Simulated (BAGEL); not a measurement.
# HF/6-31G(d) (density fitting with qzvpp-jkfit, spherical functions) run of GaCl3 (gallium trichloride (monomer))

Aim: the vertical electron affinity of GaCl3 (gallium trichloride (monomer)) at HF/6-31G* (density fitting with qzvpp-jkfit, spherical functions), from 2 runs. 

Program for the calculation: BAGEL 1.2.2.

1 further run of the same task is left out (it didn't finish).

## Step 1: The structure to begin with

GaCl3 has 4 atoms, charge 0, and is taken as a singlet. As SMILES, `[Cl][Ga]([Cl])[Cl]`. The shape is that of a PBE0-D4/def2-TZVP optimisation.

Bond lengths: Cl1–Ga2 2.112 Å, Ga2–Cl3 2.112 Å, Ga2–Cl4 2.112 Å. Angles: Cl1–Ga2–Cl3 120.0°, Cl1–Ga2–Cl4 120.0°, Cl3–Ga2–Cl4 120.0°.

## Step 2: The energy at HF/6-31G(d) (density fitting with qzvpp-jkfit, spherical functions)

The input, calc.json:

```json
{ "bagel" : [

{
  "title" : "molecule",
  "basis" : "6-31gs.json",
  "df_basis" : "qzvpp-jkfit",
  "angstrom" : true,
  "geometry" : [
    { "atom" : "Cl", "xyz" : [       0.866700,       0.371400,       1.887500 ] },
    { "atom" : "Ga", "xyz" : [       0.013800,      -0.015100,      -0.005100 ] },
    { "atom" : "Cl", "xyz" : [      -0.090300,      -1.995000,      -0.731600 ] },
    { "atom" : "Cl", "xyz" : [      -0.734700,       1.578300,      -1.171100 ] }
  ]
},

{
  "title" : "hf"
},

{
  "title" : "print",
  "file" : "orbitals.molden",
  "orbitals" : true
}

]}
```

The basis set 6-31G* is read from a file made from the Basis Set Exchange's data (not shown).

On the command line:

```
BAGEL_NUM_THREADS=1 BAGEL calc.json > calc.out
```

Log:

```text
* using 1 threads per process

  ===============================================================
  ===============================================================

  *** Geometry ***

  { "atom" : "Cl", "xyz" : [      1.637826,      0.701844,      3.566858 ] },
  { "atom" : "Ga", "xyz" : [      0.026078,     -0.028535,     -0.009638 ] },
  { "atom" : "Cl", "xyz" : [     -0.170642,     -3.770004,     -1.382524 ] },
  { "atom" : "Cl", "xyz" : [     -1.388382,      2.982555,     -2.213058 ] },

  Number of auxiliary basis functions:      650

  Since a DF basis is specified, we compute 2- and 3-index integrals:
    o Being stored without compression. Storage requirement is 0.038 GB

  Number of basis functions:       86
  Number of electrons      :       82

    * METHOD: MOLECULE                             0.46

  *** RHF ***

  === Nuclear Repulsion ===
   521.6581641124

      * DIIS with orbital gradients will be used.

  === RHF iteration (6-31gs.json) ===
      0      -3301.47598448          0.01084957           0.25
      1      -3301.55632727          0.00698750           0.25
      2      -3301.58454487          0.00085591           0.22
      3      -3301.58513978          0.00028888           0.23
      4      -3301.58523809          0.00003125           0.23
      5      -3301.58523943          0.00000616           0.22
      6      -3301.58523950          0.00000181           0.26
      7      -3301.58523950          0.00000047           0.23
      8      -3301.58523950          0.00000011           0.21
      9      -3301.58523950          0.00000005           0.17
     10      -3301.58523950          0.00000001           0.14
    * SCF iteration converged.

    * Permanent dipole moment:
           (    0.000213,     0.000021,     0.000113) a.u.

    * METHOD: HF                                   2.88

    * METHOD: PRINT                                0.01

  ===============================================================
```

Run time: 3.6 s. Hardware: 1 thread of Intel Xeon 6975P-C (Granite Rapids), shared host; peak memory 0.19 GiB.

## Step 3: The doublet anion, same level

The input, calc.json:

```json
{ "bagel" : [

{
  "title" : "molecule",
  "basis" : "6-31gs.json",
  "df_basis" : "qzvpp-jkfit",
  "angstrom" : "true",
  "geometry" : [
    { "atom" : "Cl", "xyz" : [    0.866700,    0.371400,    1.887500 ] },
    { "atom" : "Ga", "xyz" : [    0.013800,   -0.015100,   -0.005100 ] },
    { "atom" : "Cl", "xyz" : [   -0.090300,   -1.995000,   -0.731600 ] },
    { "atom" : "Cl", "xyz" : [   -0.734700,    1.578300,   -1.171100 ] }
  ]
},
{ "title" : "uhf", "charge" : -1, "nopen" : 1 },
{ "title" : "print", "file" : "orbitals.molden", "orbitals" : "true" }

]}
```

The basis set 6-31G* is read from a file made from the Basis Set Exchange's data (not shown).

On the command line:

```
BAGEL_NUM_THREADS=1 BAGEL calc.json > calc.out
```

Log:

```text
* using 1 threads per process

  ===============================================================
  ===============================================================

  *** Geometry ***

  { "atom" : "Cl", "xyz" : [      1.637826,      0.701844,      3.566858 ] },
  { "atom" : "Ga", "xyz" : [      0.026078,     -0.028535,     -0.009638 ] },
  { "atom" : "Cl", "xyz" : [     -0.170642,     -3.770004,     -1.382524 ] },
  { "atom" : "Cl", "xyz" : [     -1.388382,      2.982555,     -2.213058 ] },

  Number of auxiliary basis functions:      650

  Since a DF basis is specified, we compute 2- and 3-index integrals:
    o Being stored without compression. Storage requirement is 0.038 GB

  Number of basis functions:       86
  Number of electrons      :       82

    * METHOD: MOLECULE                             0.70

  *** Open-shell HF ***

  === Nuclear Repulsion ===
   521.6581641124

      * DIIS with orbital gradients will be used.

  === UHF iteration (6-31gs.json) ===
      0      -3301.45960178          0.01649448           0.49
      1      -3301.53810566          0.00916678           0.32
      2      -3301.55041636          0.00673849           0.37
      3      -3301.55563858          0.00056198           0.43
      4      -3301.55601701          0.00025708           0.40
      5      -3301.55626321          0.00008018           0.36
      6      -3301.55630680          0.00004032           0.33
      7      -3301.55632542          0.00001978           0.35
      8      -3301.55632913          0.00000312           0.34
      9      -3301.55632918          0.00000201           0.41
     10      -3301.55632919          0.00000196           0.41
     11      -3301.55632920          0.00000203           0.28
     12      -3301.55632915          0.00000130           0.38
     13      -3301.55632912          0.00000032           0.39
     14      -3301.55632912          0.00000015           0.48
     15      -3301.55632912          0.00000006           0.48
     16      -3301.55632912          0.00000002           0.48
     17      -3301.55632912          0.00000001           0.48
    * SCF iteration converged.

    * S^2 (UHF) is 0.7575

    * Permanent dipole moment:
           (    0.001213,     0.000223,    -0.000578) a.u.

    * METHOD: UHF                                  7.64

    * METHOD: PRINT                                0.01

  ===============================================================
```

Run time: 8.7 s. Hardware: 1 thread of Intel Xeon 6975P-C (Granite Rapids), shared host; peak memory 0.19 GiB.

## Step 4: What came out

Level: HF/6-31G* (density fitting with qzvpp-jkfit, spherical functions).

| quantity | value |
| --- | --- |
| singlet GaCl3: total energy | -3301.58524 Eh |
| singlet GaCl3: dipole moment | 0.00 D |
| singlet GaCl3: HOMO energy | -12.82 eV |
| singlet GaCl3: LUMO energy | 1.28 eV |
| singlet GaCl3: HOMO–LUMO gap | 14.10 eV |
| doublet anion: total energy | -3301.55633 Eh |
| doublet anion: ⟨S²⟩ | 0.757 |
| vertical electron affinity (to the doublet anion) | -0.787 eV |

What this shows: The anion lies 0.79 eV (75.9 kJ/mol) above the neutral: the electron isn't bound at this level, and such a value depends on the basis. Without diffuse functions anions come out too high. Hartree–Fock misses the correlation that binds many anions.
